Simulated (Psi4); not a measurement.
# CaO (Calcium monoxide): PBE/cc-pVDZ (sweep point 7)

Aim: the vertical electron affinity of CaO (Calcium monoxide) at PBE/cc-pVDZ (sweep point 7), from 2 runs. 

The results are computed with Psi4 1.11.

4 further runs of the same task are left out: 4 set aside as unsound or not needed.

### Step 1. Starting point

The species is CaO (2 atoms), meant as a singlet with charge 0. SMILES: `[O]=[Ca]`. The shape comes from GFN2-xTB, which is rough for such elements, and wasn't checked as a minimum.

Bond lengths: O1–Ca2 1.846 Å.

### Step 2. The energy at PBE/cc-pVDZ (sweep point 7)

File calc.inp:

```
memory 1.6 GB

molecule {
  0 1
  O      0.00000000     0.00000000     0.00000000
  Ca     0.00000000     0.00000000     3.48782971
  units au
  symmetry c1
}

set basis cc-pVDZ
set reference rks
set puream true
set scf_type pk
set dft_radial_points 150
set dft_spherical_points 974

energy_value, wavefunction = energy('pbe', return_wfn=True)
print_variables()
```

The run is started by

```bash
$ psi4 -n 1 calc.inp calc.out
```

calc.out, shortened:

```text
[...]
  Running in c1 symmetry.
[...]
  Nuclear repulsion =   45.873799268714883
[...]
  Multiplicity = 1
[...]
  Nalpha       = 14
  Nbeta        = 14
[...]
    Number of basis functions: 41
[...]
   @RKS iter   1:  -751.86830595364597    7.12631e-02   2.81626e-02 ADIIS/DIIS
[...]
   @RKS iter  10:  -752.50281895110368   -8.21273e-07   1.41656e-07 DIIS
[...]
    Orbital Energies [Eh]
    ---------------------
    Doubly Occupied:
       1A   -144.203203     2A    -18.631010     3A    -14.936576
       4A    -12.137915     5A    -12.137915     6A    -12.135498
       7A     -1.588481     8A     -0.922894     9A     -0.914795
      10A     -0.914795    11A     -0.642192    12A     -0.144695
      13A     -0.144695    14A     -0.140859
[...]
  @RKS Final Energy:  -752.50281895110368
   => Energetics <=
    Nuclear Repulsion Energy =             45.8737992687148832
    One-Electron Energy =               -1126.0599253946054432
    Two-Electron Energy =                 372.2276819465827771
    DFT Exchange-Correlation Energy =     -44.5443747717960079
    Empirical Dispersion Energy =           0.0000000000000000
    VV10 Nonlocal Energy =                  0.0000000000000000
    Total Energy =                       -752.5028189511036771
[...]
 Multipole Moments:
 ------------------------------------------------------------------------------------
     Multipole            Electronic (a.u.)      Nuclear  (a.u.)        Total (a.u.)
 ------------------------------------------------------------------------------------
 L = 1.  Multiply by 2.5417464519 to convert [e a0] to [Debye]
 Dipole X            :         -0.0000000            0.0000000           -0.0000000
 Dipole Y            :         -0.0000000            0.0000000           -0.0000000
 Dipole Z            :          2.9552243            0.0123143            2.9675386
 Magnitude           :                                                    2.9675386
[...]
```

Run time: 5.7 s. Hardware: 1 thread of AMD EPYC 9R45 (Zen 5), shared host; peak memory 0.74 GiB.

### Step 3. The doublet anion

File input.dat:

```
memory 1.6 GB

molecule {
  -1 2
  O      0.00000000     0.00000000     0.00000000
  Ca     0.00000000     0.00000000     3.48782971
  units au
  symmetry c1
}

set basis cc-pVDZ
set reference uks
set puream true
set scf_type pk
set dft_radial_points 150
set dft_spherical_points 974
set maxiter 150

e_tot, wfn = energy("pbe", return_wfn=True)
```

The run is started by

```bash
$ psi4 input.dat output.dat -n 1
```

output.dat, shortened:

```text
[...]
  Running in c1 symmetry.
[...]
  Nuclear repulsion =   45.873799268714883
[...]
  Multiplicity = 2
[...]
  Nalpha       = 15
  Nbeta        = 14
[...]
    Number of basis functions: 41
[...]
   @UKS iter   1:  -751.86405265089297    7.55165e-02   2.82062e-02 DIIS/ADIIS
[...]
   @UKS iter  12:  -752.52891312173915   -9.84562e-09   2.07239e-07 DIIS
[...]
   @S^2 Observed:                7.506940415E-01
[...]
    Orbital Energies [Eh]
    ---------------------
    Alpha Occupied:
       1A   -144.019078     2A    -18.467858     3A    -14.756447
       4A    -11.957557     5A    -11.957557     6A    -11.954651
       7A     -1.409898     8A     -0.746439     9A     -0.735646
      10A     -0.735646    11A     -0.480994    12A      0.014009
      13A      0.014009    14A      0.016513    15A      0.040408
    Alpha Virtual:
      16A      0.086017    17A      0.086017    18A      0.113546
      19A      0.153813    20A      0.153813    21A      0.191924
      22A      0.205035    23A      0.205035    24A      0.205719
      25A      0.269491    26A      0.269491    27A      0.271410
[...]
  @UKS Final Energy:  -752.52891312173915
   => Energetics <=
    Nuclear Repulsion Energy =             45.8737992687148832
    One-Electron Energy =               -1130.9380654252631757
    Two-Electron Energy =                 377.1895091067049179
    DFT Exchange-Correlation Energy =     -44.6541560718957982
    Empirical Dispersion Energy =           0.0000000000000000
    VV10 Nonlocal Energy =                  0.0000000000000000
    Total Energy =                       -752.5289131217391514
[...]
 Multipole Moments:
 ------------------------------------------------------------------------------------
     Multipole            Electronic (a.u.)      Nuclear  (a.u.)        Total (a.u.)
 ------------------------------------------------------------------------------------
 L = 1.  Multiply by 2.5417464519 to convert [e a0] to [Debye]
 Dipole X            :          0.0000000            0.0000000            0.0000000
 Dipole Y            :         -0.0000000            0.0000000           -0.0000000
 Dipole Z            :          0.4292704            0.0123143            0.4415846
 Magnitude           :                                                    0.4415846
[...]
```

Run time: 8.7 s. Hardware: 1 thread of AMD EPYC 9R45 (Zen 5), shared host; peak memory 0.74 GiB.

### Step 4. Results

At PBE/cc-pVDZ (sweep point 7):

```
                                         quantity          value
                        singlet CaO: total energy  -752.50282 Eh
                       singlet CaO: dipole moment         7.54 D
                         singlet CaO: HOMO energy       -3.83 eV
                         singlet CaO: LUMO energy       -2.49 eV
                       singlet CaO: HOMO–LUMO gap        1.35 eV
                      doublet anion: total energy  -752.52891 Eh
doublet anion: HOMO energy (highest over α and β)        1.10 eV
 doublet anion: LUMO energy (lowest over α and β)        1.65 eV
                              doublet anion: ⟨S²⟩          0.751
vertical electron affinity (to the doublet anion)       0.710 eV
```

At fixed nuclei the extra electron is bound by 0.71 eV (16.4 kcal/mol). The basis has no diffuse functions, so the error can be as large as this value. The HOMO (doublet anion) lies at positive energy, 1.10 eV, as semi-local functionals often give for anions; only total energies tell whether the electron is bound.
